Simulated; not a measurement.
# TaTi2Si3: a trial structure relaxed

Where does this trial cell of TaTi2Si3 go when cell and atoms are let free?

Computed with an electronic-structure code (DFT PBE, scalar-relativistic, plane waves, PAW, unless a step's input says otherwise).

## 1. The starting structure

Symmetry: P4/mmm, No. 123, tetragonal system. Conventional cell: a = 3.625 Å, b = 3.625 Å, c = 7.722 Å, α = 90.00°, β = 90.00°, γ = 90.00°. Ti (site symmetry mmm) has 6 Si at 1.81 to 2.12 Å as nearest neighbours. Ta (site symmetry 4/mmm) has 2 Si at 2.76 Å as nearest neighbours. Si (site symmetry 4mm) is surrounded by 4 Ti at 2.12 Å and 1 Si at 2.19 Å and 1 Ta at 2.76 Å. Around Si (site symmetry 4/mmm) lie 4 Ti at 1.81 Å.

As a file:

```xyz
6
Lattice="3.6255 0.0000 0.0000 0.0000 3.6255 0.0000 0.0000 0.0000 7.7223" Properties=species:S:1:pos:R:3 pbc="T T T"
Ti    0.0000    1.8127    3.8611
Ti    1.8127    0.0000    3.8611
Ta    0.0000    0.0000    0.0000
Si    0.0000    0.0000    4.9579
Si    0.0000    0.0000    2.7644
Si    1.8127    1.8127    3.8611
```

The cell is invented: random cell by space group and Wyckoff sites (P4/mmm, No. 123). The dimensions are guesses.

## 2. Probe: one point on a coarse mesh

input.yaml reads:

```yaml
crystal:
  lattice:
    - [3.62548224, 0.0, 0.0]
    - [0.0, 3.62548224, 0.0]
    - [0.0, 0.0, 7.72228492]
  atoms:
    - { symbol: Ti, position: [0.0, 0.5, 0.5] }
    - { symbol: Ti, position: [0.5, 0.0, 0.5] }
    - { symbol: Ta, position: [0.0, 0.0, 0.0] }
    - { symbol: Si, position: [0.0, 0.0, 0.64202536] }
    - { symbol: Si, position: [0.0, 0.0, 0.35797464] }
    - { symbol: Si, position: [0.5, 0.5, 0.5] }
basis:
  ecutwfc: 420
kpoints:
  mp_grid: { grid: [6, 6, 2] }
hamiltonian:
  xc: pbe
scf:
  occupations: { method: gaussian, width: 0.1 }
  lower_state_search: "off"
output:
  forces: true
  stress: true
  eigenvalues: true
```

Command:

```bash
$ dft run input.yaml --threads 1 --pin off --max-ram 2560MiB --backend cpu --events-out ev --progress --plain --runs-dir out
```

Output (excerpt; [...] marks lines left out):

```text
[...]
SCF converged after 8 iterations
Free energy (F): -16812.766755 eV
[...]
E sigma→0 (E₀):  -16812.752476 eV
Entropy (-TS):   -0.028558 eV (-4.760 meV/atom)
Fermi energy:    11.137661 eV
[...]
--- Forces (eV/Å), atoms counted from 1 ---
  atom   1  Ti     0.00000000    -0.00000000     0.00000000
  atom   2  Ti     0.00000000     0.00000000     0.00000000
  atom   3  Ta    -0.00000000     0.00000000     0.00000000
  atom   4  Si     0.00000000     0.00000000    12.09920442
  atom   5  Si     0.00000000     0.00000000   -12.09920442
  atom   6  Si    -0.00000000     0.00000000     0.00000000
[...]
--- Stress (GPa, compression-positive) ---
      129.109104       0.000000       0.000000
        0.000000     129.109104       0.000000
        0.000000       0.000000      26.295028
  P = ⅓ Tr σ = 94.8377 GPa (948.377 kbar)
--- Band table (eV; the first three rows and the last of 20) ---
[...]
```

Run time: 5 s. Hardware: 1 thread of Arm Neoverse V1, shared host; peak memory 0.37 GiB.

The probe gives pressure 94.8 GPa, largest force 12.10 eV/Å, gap on this mesh none (metal). A guess like this is first relaxed loosely on the coarse mesh.

## 3. Coarse relaxation

input.yaml, as its differences from that of step 2:

```diff
@@ -25 +25,6 @@
   eigenvalues: true
+relax:
+  adjacent_minimum: "off"
+  f_tol: 0.04
+  max_steps: 70
+  cell: { stress_tol: 0.4 }
```

Command:

```bash
$ dft run input.yaml --threads 1 --pin off --max-ram 2560MiB --backend cpu --events-out ev --progress --plain --runs-dir out
```

Output:

```text
Warning: RAYON_NUM_THREADS=1 ignored (pool sized by the plan → 1); use --threads N
Engine: dft, aarch64-unknown-linux-gnu
Pseudopotentials: kind: paw
Pseudopotential: Ti, paw, valence charge 12, recommended cutoff 420 eV (normal), Ti.paw
Pseudopotential: Ta, paw, valence charge 13, recommended cutoff 420 eV (normal), Ta.paw
Pseudopotential: Si, paw, valence charge 4, recommended cutoff 420 eV (normal), Si.paw
Functional definition: PBE
  parameter kappa = 0.804
  parameter beta = 0.06672455060314922
  exchange = pbe_x(kappa = kappa, mu = beta*pi^2/3)
  correlation = pbe_c(beta = beta)
Crystal: 6 atoms, lattice volume = 101.503 Å³
Basis set: ecut = 420 eV, 1961 PW (Γ), exchange–correlation on 50×50×108 points (8 copies of the dense FFT grid, shifted against one another)
Bands: 31, of which v1, the nominal top of the filled ones, is band 25 counted from 1 (24 counted from 0)
Symmetry: 16 space group operations
Space group: P4/mmm (ITA 123), of the structure as read, at distance tolerance 4.7e-5 Å
k-points: 20 of 72
Non-local potential: Ti, projectors of the file, l = 0: 3, l = 1: 2, l = 2: 3, l = 3: 1
Non-local potential: Ta, projectors of the file, l = 0: 3, l = 1: 2, l = 2: 2, l = 3: 1
Non-local potential: Si, projectors of the file, l = 0: 2, l = 1: 2, l = 2: 2
PAW form: soft (Blöchl's): semilocal exchange-correlation on the pseudo side does not see the compensation charge
PAW one-centre angular grid: Ti, 590 points (default); XC on 64 Gauss nodes
PAW one-centre angular grid: Ta, 590 points (default); XC on 64 Gauss nodes
PAW one-centre angular grid: Si, 110 points (default); XC on 64 Gauss nodes
Initial density: superposition of atomic densities (neutral atoms: chi_scale 0, normalization atom), corrected by the library's trained network
Initial wavefunctions: pseudopotential atomic-orbital guess
Functional: x = pbe(κ = 0.804, μ = 0.2195149727645171), c = pbe(β = 0.06672455060314922)
SCF iter   1: F=—  HF=-16812.761828 eV  |F-HF|=—  |Δ(HF+E_count)|=         —  Δρ=1.16e-2  dr2=1.21e-1  ethr=1.77e-3  ⟨swp⟩=7.0  Hψ=3108  notcnv=0
preconditioner: auto → Kerker (q_TF=auto, 2.416 Å⁻¹)  [metal: Δε(μ)=0.020 eV  Ē_g=4.766 eV  σ=0.100 eV  W_gap=0.11  n_scr=24 (ndim 8)  ℏωp=18.4 eV  f_vac=0.010  D(μ)=5.86/eV (n_scr^D=54)]
SCF iter   2: F=—  HF=-16812.763812 eV  |F-HF|=—  |Δ(HF+E_count)|=   1.98e-3  Δρ=6.61e-3  dr2=3.50e-2  ethr=2.46e-4  ⟨swp⟩=1.4  Hψ=795  notcnv=0  defer=5
SCF iter   3: F=—  HF=-16812.766543 eV  |F-HF|=—  |Δ(HF+E_count)|=   2.73e-3  Δρ=1.06e-3  dr2=3.59e-3  ethr=7.15e-5  ⟨swp⟩=2.0  Hψ=887  notcnv=0  defer=5
SCF iter   4: F=—  HF=-16812.766827 eV  |F-HF|=—  |Δ(HF+E_count)|=   2.84e-4  Δρ=4.90e-4  dr2=8.06e-4  ethr=7.32e-6  ⟨swp⟩=1.4  Hψ=626  notcnv=0  defer=5
SCF iter   5: F=—  HF=-16812.766950 eV  |F-HF|=—  |Δ(HF+E_count)|=   1.24e-4  Δρ=9.86e-5  dr2=1.98e-5  ethr=1.64e-6  ⟨swp⟩=1.9  Hψ=769  notcnv=0  defer=5
SCF iter   6: F=—  HF=-16812.766753 eV  |F-HF|=—  |Δ(HF+E_count)|=   1.98e-4  Δρ=3.94e-5  dr2=3.27e-6  ethr=4.05e-8  ⟨swp⟩=2.0  Hψ=839  notcnv=0  defer=5
SCF iter   7: F=—  HF=-16812.766754 eV  |F-HF|=—  |Δ(HF+E_count)|=   1.57e-6  Δρ=1.42e-5  dr2=4.36e-7  ethr=6.67e-9  ⟨swp⟩=2.0  Hψ=825  notcnv=0  defer=5
SCF iter   8: F=-16812.766755 eV  HF=-16812.766755 eV  |F-HF|=5.39e-9  |Δ(HF+E_count)|=   1.67e-7  Δρ=4.63e-6  dr2=3.93e-8  ethr=2.04e-10  ⟨swp⟩=9.6  Hψ=2801  notcnv=0
SCF 1 converged in 8 iterations: F = -16812.766755 eV  dr2 = 3.93e-8
relax step   1: F+E_penalty+E_count = -16812.76675464 eV  Δ(F+E_penalty+E_count) = +0.000e0 eV  max|allowed force component| = 1.210e1 eV/Å  Δτ_max = 0.0000 Å  P = +94.838 GPa  Ω = 101.503 Å³  (8 SCF iters, dr2 threshold 1.00e-7 eV, accepted)
Crystal: 6 atoms, lattice volume = 111.682 Å³
Basis set: ecut = 420 eV, 2177 PW (Γ), exchange–correlation on 50×50×108 points (8 copies of the dense FFT grid, shifted against one another)
Initial density: handed on by an earlier stage of this run
Initial wavefunctions: those handed on with the density
SCF iter   1: F=—  HF=-16822.694972 eV  |F-HF|=—  |Δ(HF+E_count)|=         —  Δρ=6.85e-2  dr2=3.29e1  ethr=3.10e-3  ⟨swp⟩=7.3  Hψ=2932  notcnv=0
preconditioner: auto → LDOS  [metal: Δε(μ)=0.060 eV  Ē_g=4.415 eV  σ=0.100 eV  W_gap=0.31  n_scr=28 (ndim 8)  ℏωp=17.6 eV  f_vac=0.015  D(μ)=4.12/eV (n_scr^D=38)  β→1.0]
SCF iter   2: F=—  HF=-16821.581681 eV  |F-HF|=—  |Δ(HF+E_count)|=    1.11e0  Δρ=3.69e-2  dr2=5.83e0  ethr=3.10e-3  ⟨swp⟩=4.2  Hψ=1598  notcnv=0  defer=13
preconditioner: auto → Resta (q_TF=auto, 2.378 Å⁻¹)  ε∞=15.3  [insulator: Δε(μ)=0.116 eV  Ē_g=4.646 eV  σ=0.100 eV  W_gap=0.58  n_scr=28 (ndim 8)  ℏωp=17.6 eV  f_vac=0.009  D(μ)=3.42/eV (n_scr^D=28)  ε∞_Penn≈15.3  β→0.5]
SCF iter   3: F=—  HF=-16821.075519 eV  |F-HF|=—  |Δ(HF+E_count)|=   5.06e-1  Δρ=9.22e-3  dr2=4.65e-1  ethr=3.10e-3  ⟨swp⟩=2.4  Hψ=1053  notcnv=0  defer=19
SCF iter   4: F=—  HF=-16821.051870 eV  |F-HF|=—  |Δ(HF+E_count)|=   2.36e-2  Δρ=2.84e-3  dr2=8.81e-3  ethr=9.48e-4  ⟨swp⟩=1.4  Hψ=620  notcnv=0  defer=19
SCF iter   5: F=—  HF=-16821.052205 eV  |F-HF|=—  |Δ(HF+E_count)|=   3.35e-4  Δρ=6.99e-4  dr2=2.44e-3  ethr=1.80e-5  ⟨swp⟩=2.1  Hψ=868  notcnv=0  defer=19
SCF iter   6: F=—  HF=-16821.052104 eV  |F-HF|=—  |Δ(HF+E_count)|=   1.00e-4  Δρ=1.94e-4  dr2=6.41e-5  ethr=4.98e-6  ⟨swp⟩=1.2  Hψ=615  notcnv=0  defer=19
SCF iter   7: F=—  HF=-16821.052048 eV  |F-HF|=—  |Δ(HF+E_count)|=   5.63e-5  Δρ=4.98e-5  dr2=4.28e-6  ethr=1.31e-7  ⟨swp⟩=2.0  Hψ=861  notcnv=0  defer=19
SCF iter   8: F=-16821.052050 eV  HF=-16821.052050 eV  |F-HF|=7.33e-8  |Δ(HF+E_count)|=   1.63e-6  Δρ=1.95e-5  dr2=5.97e-7  ethr=1.22e-9  ⟨swp⟩=11.1  Hψ=3269  notcnv=0
SCF 2 converged in 8 iterations: F = -16821.052050 eV  dr2 = 5.97e-7
relax step   2: F+E_penalty+E_count = -16821.05204959 eV  Δ(F+E_penalty+E_count) = -8.285e0 eV  max|allowed force component| = 7.280e0 eV/Å  Δτ_max = 0.0803 Å  P = +61.459 GPa  Ω = 111.682 Å³  energy of the carried Pulay correction = -3.434e-3 eV  (8 SCF iters, dr2 threshold 6.00e-7 eV, accepted)
Crystal: 6 atoms, lattice volume = 122.352 Å³
Basis set: ecut = 420 eV, 2401 PW (Γ), exchange–correlation on 50×50×108 points (8 copies of the dense FFT grid, shifted against one another)
SCF iter   1: F=—  HF=-16827.699335 eV  |F-HF|=—  |Δ(HF+E_count)|=         —  Δρ=5.33e-2  dr2=2.21e1  ethr=3.10e-3  ⟨swp⟩=7.3  Hψ=2920  notcnv=0
preconditioner: auto → LDOS  [metal: Δε(μ)=0.037 eV  Ē_g=4.278 eV  σ=0.100 eV  W_gap=0.20  n_scr=28 (ndim 8)  ℏωp=16.8 eV  f_vac=0.022  D(μ)=4.92/eV (n_scr^D=38)  β→1.0]
SCF iter   2: F=—  HF=-16826.830208 eV  |F-HF|=—  |Δ(HF+E_count)|=   8.69e-1  Δρ=2.60e-2  dr2=2.17e0  ethr=3.10e-3  ⟨swp⟩=3.1  Hψ=1241  notcnv=0  defer=16
SCF iter   3: F=—  HF=-16826.523863 eV  |F-HF|=—  |Δ(HF+E_count)|=   3.06e-1  Δρ=4.66e-3  dr2=7.47e-2  ethr=3.10e-3  ⟨swp⟩=2.4  Hψ=1072  notcnv=0  defer=17
SCF iter   4: F=—  HF=-16826.518604 eV  |F-HF|=—  |Δ(HF+E_count)|=   5.26e-3  Δρ=1.65e-3  dr2=1.52e-2  ethr=1.53e-4  ⟨swp⟩=1.6  Hψ=676  notcnv=0  defer=19
SCF iter   5: F=—  HF=-16826.518066 eV  |F-HF|=—  |Δ(HF+E_count)|=   5.39e-4  Δρ=4.70e-4  dr2=3.32e-4  ethr=3.09e-5  ⟨swp⟩=1.6  Hψ=613  notcnv=0  defer=19
SCF iter   6: F=—  HF=-16826.518031 eV  |F-HF|=—  |Δ(HF+E_count)|=   3.46e-5  Δρ=1.68e-4  dr2=7.14e-5  ethr=6.78e-7  ⟨swp⟩=2.0  Hψ=855  notcnv=0  defer=19
SCF iter   7: F=—  HF=-16826.518024 eV  |F-HF|=—  |Δ(HF+E_count)|=   6.98e-6  Δρ=4.43e-5  dr2=2.23e-6  ethr=1.46e-7  ⟨swp⟩=2.0  Hψ=859  notcnv=0  defer=19
SCF iter   8: F=-16826.518024 eV  HF=-16826.518024 eV  |F-HF|=2.28e-7  |Δ(HF+E_count)|=   2.18e-7  Δρ=1.30e-5  dr2=4.11e-7  ethr=1.22e-9  ⟨swp⟩=10.2  Hψ=3220  notcnv=0
SCF 3 converged in 8 iterations: F = -16826.518024 eV  dr2 = 4.11e-7
relax step   3: F+E_penalty+E_count = -16826.51802406 eV  Δ(F+E_penalty+E_count) = -5.466e0 eV  max|allowed force component| = 3.927e0 eV/Å  Δτ_max = 0.0801 Å  P = +37.302 GPa  Ω = 122.352 Å³  energy of the carried Pulay correction = -6.701e-3 eV  (8 SCF iters, dr2 threshold 6.00e-7 eV, accepted)
[... from here on, the SCF cycles and remarks between the steps are left out ...]
relax step   4: F+E_penalty+E_count = -16829.76770787 eV  Δ(F+E_penalty+E_count) = -3.250e0 eV  max|allowed force component| = 1.702e0 eV/Å  Δτ_max = 0.0617 Å  P = +21.040 GPa  Ω = 132.981 Å³  energy of the carried Pulay correction = -9.664e-3 eV  (8 SCF iters, dr2 threshold 6.00e-7 eV, accepted)
relax step   5: F+E_penalty+E_count = -16831.51860132 eV  Δ(F+E_penalty+E_count) = -1.751e0 eV  max|allowed force component| = 3.713e-1 eV/Å  Δτ_max = 0.0281 Å  P = +9.875 GPa  Ω = 143.206 Å³  energy of the carried Pulay correction = -1.228e-2 eV  (9 SCF iters, dr2 threshold 6.00e-7 eV, accepted)
relax step   6: F+E_penalty+E_count = -16832.26383583 eV  Δ(F+E_penalty+E_count) = -7.452e-1 eV  max|allowed force component| = 3.923e-1 eV/Å  Δτ_max = 0.0083 Å  P = +2.045 GPa  Ω = 151.814 Å³  energy of the carried Pulay correction = -1.432e-2 eV  (8 SCF iters, dr2 threshold 6.00e-7 eV, accepted)
relax step   7: F+E_penalty+E_count = -16832.36097053 eV  Δ(F+E_penalty+E_count) = -9.713e-2 eV  max|allowed force component| = 3.419e-1 eV/Å  Δτ_max = 0.0289 Å  P = -0.536 GPa  Ω = 154.550 Å³  energy of the carried Pulay correction = -1.494e-2 eV  (7 SCF iters, dr2 threshold 6.00e-7 eV, accepted)
relax step   8: F+E_penalty+E_count = -16832.37429834 eV  Δ(F+E_penalty+E_count) = -1.333e-2 eV  max|allowed force component| = 9.129e-2 eV/Å  Δτ_max = 0.0210 Å  P = +0.327 GPa  Ω = 152.679 Å³  energy of the carried Pulay correction = -1.451e-2 eV  (6 SCF iters, dr2 threshold 6.00e-7 eV, accepted)
relax step   9: F+E_penalty+E_count = -16832.37490078 eV  Δ(F+E_penalty+E_count) = -6.024e-4 eV  max|allowed force component| = 4.745e-2 eV/Å  Δτ_max = 0.0066 Å  P = -0.097 GPa  Ω = 153.376 Å³  energy of the carried Pulay correction = -1.467e-2 eV  (5 SCF iters, dr2 threshold 5.21e-7 eV, accepted)
relax step  10: F+E_penalty+E_count = -16832.37509552 eV  Δ(F+E_penalty+E_count) = -1.947e-4 eV  max|allowed force component| = 8.586e-5 eV/Å  Δτ_max = 0.0022 Å  P = -0.001 GPa  Ω = 153.207 Å³  energy of the carried Pulay correction = -1.463e-2 eV  (5 SCF iters, dr2 threshold 1.41e-7 eV, accepted)
relax step  11: F+E_penalty+E_count = -16832.95555884 eV  Δ(F+E_penalty+E_count) = -5.805e-1 eV  max|allowed force component| = 2.043e-2 eV/Å  Δτ_max = 0.0000 Å  P = +4.139 GPa  Ω = 153.207 Å³  stress off target by 5.84e0 GPa  SCF on the basis re-selected at this cell (its energy is not comparable with the rows above)  (9 SCF iters)
relax step  12: F+E_penalty+E_count = -16833.10929858 eV  Δ(F+E_penalty+E_count) = -1.537e-1 eV  max|allowed force component| = 1.077e-2 eV/Å  Δτ_max = 0.0150 Å  P = +1.196 GPa  Ω = 159.372 Å³  energy of the carried Pulay correction = -9.083e-4 eV  (7 SCF iters, dr2 threshold 6.00e-7 eV, accepted)
relax step  13: F+E_penalty+E_count = -16833.12267075 eV  Δ(F+E_penalty+E_count) = -1.337e-2 eV  max|allowed force component| = 2.070e-2 eV/Å  Δτ_max = 0.0071 Å  P = -0.439 GPa  Ω = 163.494 Å³  energy of the carried Pulay correction = -1.762e-3 eV  (6 SCF iters, dr2 threshold 6.00e-7 eV, accepted)
relax step  14: F+E_penalty+E_count = -16833.12526738 eV  Δ(F+E_penalty+E_count) = -2.597e-3 eV  max|allowed force component| = 9.062e-4 eV/Å  Δτ_max = 0.0008 Å  P = -0.013 GPa  Ω = 162.364 Å³  energy of the carried Pulay correction = -1.505e-3 eV  (6 SCF iters, dr2 threshold 6.00e-7 eV, accepted)
iter 1 solved again at ethr=1.38e-6 eV; its pass at ethr=3.10e-3 eV (dr2=6.77e-4 eV) is discarded
SCF iter   1: F=—  HF=-16833.124387 eV  |F-HF|=—  |Δ(HF+E_count)|=         —  Δρ=2.03e-4  dr2=3.43e-6  ethr=1.38e-6  ⟨swp⟩=3.6  Hψ=4199  notcnv=0
preconditioner: auto → LDOS  [metal: Δε(μ)=0.005 eV  Ē_g=3.911 eV  σ=0.100 eV  W_gap=0.03  n_scr=36 (ndim 8)  ℏωp=14.6 eV  f_vac=0.073  D(μ)=8.47/eV (n_scr^D=74)  β→1.0]
SCF iter   2: F=—  HF=-16833.126797 eV  |F-HF|=—  |Δ(HF+E_count)|=   2.41e-3  Δρ=2.24e-5  dr2=2.08e-6  ethr=7.00e-9  ⟨swp⟩=3.2  Hψ=1222  notcnv=0
SCF iter   3: F=—  HF=-16833.126796 eV  |F-HF|=—  |Δ(HF+E_count)|=   8.37e-7  Δρ=9.66e-6  dr2=3.66e-7  ethr=4.24e-9  ⟨swp⟩=2.0  Hψ=728  notcnv=0
SCF iter   4: F=—  HF=-16833.126797 eV  |F-HF|=—  |Δ(HF+E_count)|=   8.27e-7  Δρ=5.86e-6  dr2=9.62e-8  ethr=7.46e-10  ⟨swp⟩=1.9  Hψ=756  notcnv=0
SCF iter   5: F=—  HF=-16833.126797 eV  |F-HF|=—  |Δ(HF+E_count)|=   1.16e-7  Δρ=1.56e-6  dr2=8.79e-9  ethr=1.96e-10  ⟨swp⟩=2.0  Hψ=821  notcnv=0
SCF iter   6: F=-16833.126797 eV  HF=-16833.126797 eV  |F-HF|=2.38e-9  |Δ(HF+E_count)|=   2.67e-8  Δρ=7.36e-7  dr2=3.25e-9  ethr=7.84e-12  ⟨swp⟩=5.5  Hψ=2217  notcnv=0
SCF 15 converged in 6 iterations: F = -16833.126797 eV  dr2 = 3.25e-9
relax step  15: F+E_penalty+E_count = -16833.12679734 eV  Δ(F+E_penalty+E_count) = -1.530e-3 eV  max|allowed force component| = 8.037e-4 eV/Å  Δτ_max = 0.0000 Å  P = -0.016 GPa  Ω = 162.364 Å³  stress off target by 1.98e-2 GPa  SCF on the basis re-selected at this cell (its energy is not comparable with the rows above)  (6 SCF iters)
basis re-selected at this cell: Δ(F+E_penalty+E_count) = -1.530e-3 eV, ΔP = -0.003 GPa vs the last step (what re-selecting the basis moved, of the pressure what is left beyond the Pulay correction that the steps carried, after the strain that the cell walked since its last selection, with what the two solves' SCF thresholds leave and, on support functions, any second-order correction that the steps lacked; it is no measure of the basis error at this ecutwfc). This SCF's stress stands 1.98e-2 GPa from its target on what of the cell is left free (relax.cell.stress_tol is 4.00e-1 GPa) and its largest allowed force component is 8.04e-4 eV/Å (relax.f_tol is 4.00e-2 eV/Å): within both
SCF converged after 6 iterations
Free energy (F): -16833.126797 eV
Harris-Foulkes:  -16833.126797 eV  (|F-HF|=2.38e-9)
Internal energy: -16833.084398 eV  (E = F + TS)
E sigma→0 (E₀):  -16833.105598 eV
Entropy (-TS):   -0.042399 eV (-7.067 meV/atom)
Fermi energy:    5.935404 eV
--- Per-component energies (eV) ---
  E_band       = -761.846919
  E_kinetic    = 1026.454686
  E_local      = -4582.131188  (includes V_loc(G=0)·N_el)
  E_nonlocal   = 111.475598
  E_hartree    = 1862.396934
  E_xc         = -574.021825
  E_vxc        = -581.257830  (∫ρ·V_xc dr)
  E_paw        = -12029.649569  (= ΣΔE_a)
  E_vpaw       = -461.181782  (= ΣTr[D̂ρ^β])
  E_aug_tail   = 0.000426  (compensation charges beyond the density's cutoff)
  E_ewald      = -2647.609460
  E_smearing   = -0.042399  (= −TS)
  E_closure    = 0.000000  (closes the sum)
  Σ components = -16833.126797   (vs F -16833.126797, Δ=0.00e0)
--- Forces (eV/Å), atoms counted from 1 ---
  atom   1  Ti     0.00000000     0.00000000     0.00000000
  atom   2  Ti    -0.00000000     0.00000000     0.00000000
  atom   3  Ta     0.00000000    -0.00000000     0.00000000
  atom   4  Si     0.00000000     0.00000000     0.00080375
  atom   5  Si     0.00000000     0.00000000    -0.00080375
  atom   6  Si     0.00000000     0.00000000     0.00000000
  max |Σ_I F_I| component: 1.08e-19 eV/Å
--- Stress (GPa, compression-positive) ---
       -0.019823       0.000000       0.000000
        0.000000      -0.019823       0.000000
        0.000000       0.000000      -0.008464
  P = ⅓ Tr σ = -0.0160 GPa (-0.160 kbar)
--- Band table (eV; the first three rows and the last of 20) ---
  k-point 0: bands = ["-62.9653", "-50.8497", "-50.8341", "-29.6179", "-29.6179", "-29.0217", "-27.3357", "-27.3154", "-27.1043", "-27.1043", "-27.0083", "-27.0083", "-4.0553", "-1.2713", "0.2882", "1.4901", "3.7027", "3.7027", "4.0369", "4.0369", "4.7507", "4.7897", "5.5899", "6.3714", "6.5495", "6.5495", "6.6220", "6.8584", "6.9444", "7.0957", "7.0957"]
  k-point 1: bands = ["-62.9653", "-50.8497", "-50.8341", "-29.6179", "-29.6179", "-29.0217", "-27.3357", "-27.3154", "-27.1043", "-27.1043", "-27.0082", "-27.0082", "-3.9081", "-1.2077", "-0.9136", "3.4823", "3.4823", "3.5810", "4.4431", "4.4431", "4.5602", "4.7983", "5.6199", "5.7144", "6.1752", "6.1752", "6.6016", "6.7694", "7.0114", "7.0114", "7.3430"]
  k-point 2: bands = ["-62.9653", "-50.8486", "-50.8351", "-29.6183", "-29.6179", "-29.0217", "-27.3343", "-27.3167", "-27.0994", "-27.0981", "-27.0158", "-27.0146", "-3.9127", "-1.2702", "0.2985", "1.5732", "3.3466", "3.7128", "3.8524", "4.0982", "4.6700", "4.8522", "5.6389", "6.0661", "6.0858", "6.5412", "6.5649", "6.7875", "6.9580", "6.9969", "7.3502"]
  k-point 19: bands = ["-62.9653", "-50.8415", "-50.8415", "-29.6194", "-29.6194", "-29.0215", "-27.3251", "-27.3251", "-27.1338", "-27.1134", "-27.0052", "-26.9915", "-2.5849", "-0.7945", "-0.5023", "1.3922", "1.3922", "3.8947", "4.2610", "4.2610", "4.7748", "5.1174", "5.2260", "5.2260", "5.5938", "5.5938", "6.1224", "6.6568", "6.6666", "7.1484", "7.4299"]
--- Relaxed structure (13 steps of the walk, 13 accepted, 2 SCFs on fresh bases) ---
  F+E_penalty+E_count = -16833.12679734 eV   max|allowed force component| = 8.037e-4 eV/Å   (the final SCF, on the basis selected at the relaxed cell)
  cell:  # Å, volume = 162.3641 Å³
    - [4.739213094083411, -5.3044889468937154e-33, 0.0]
    - [-5.1454478320838515e-34, 4.739213094083411, 0.0]
    - [0.0, 0.0, 7.228989010606738]
  atoms:
    - { symbol: Ti, position: [8.128347106526592e-35, 0.5, 0.5] }
    - { symbol: Ti, position: [0.5, -6.832199227799072e-35, 0.5] }
    - { symbol: Ta, position: [-3.8441624395335405e-34, -2.93072555144627e-35, 0.0] }
    - { symbol: Si, position: [-2.6442558289954758e-34, -3.627336221573754e-37, 0.6635671444417525] }
    - { symbol: Si, position: [-1.0588991499068278e-34, 5.36922765695943e-35, 0.3364328555582476] }
    - { symbol: Si, position: [0.5, 0.5, 0.5] }
```

Wall time 95 s (1 thread of Arm Neoverse V1, shared host); peak memory 0.44 GiB.

Step by step:

```csv
step,energy from step 1 (eV/cell),largest force component (eV/Å),pressure (GPa),volume (Å³)
1,0.0000,12.0992,94.84,101.50
2,-8.2853,7.2795,61.46,111.68
3,-13.7513,3.9271,37.30,122.35
4,-17.0010,1.7019,21.04,132.98
5,-18.7518,0.3713,9.87,143.21
6,-19.4971,0.3923,2.04,151.81
7,-19.5942,0.3419,-0.54,154.55
8,-19.6075,0.0913,0.33,152.68
9,-19.6081,0.0474,-0.10,153.38
10,-19.6083,0.0001,0.00,153.21
11,-20.1888,0.0204,4.14,153.21
12,-20.3425,0.0108,1.20,159.37
13,-20.3559,0.0207,-0.44,163.49
14,-20.3585,0.0009,-0.01,162.36
15,-20.3600,0.0008,-0.02,162.36
```

Step 1 is the start. Steps 11, 15 each repeat the geometry before them on a plane-wave basis chosen anew, so the energy can jump there without any move.

|  | before | after | change |
| --- | --- | --- | --- |
| a (Å) | 3.625 | 4.739 | +30.7 % |
| b (Å) | 3.625 | 4.739 | +30.7 % |
| c (Å) | 7.722 | 7.229 | -6.4 % |
| volume (Å³/atom) | 16.92 | 27.06 | +60.0 % |
| shortest distance (Å) | 1.813 | 2.365 | +30.5 % |
| space group (0.01 Å) | P4/mmm | P4/mmm | same |

Forces and stress were held to the start's 16 operations: a distortion of lower symmetry was not tested.

(Part 1 of 2 ends here.)
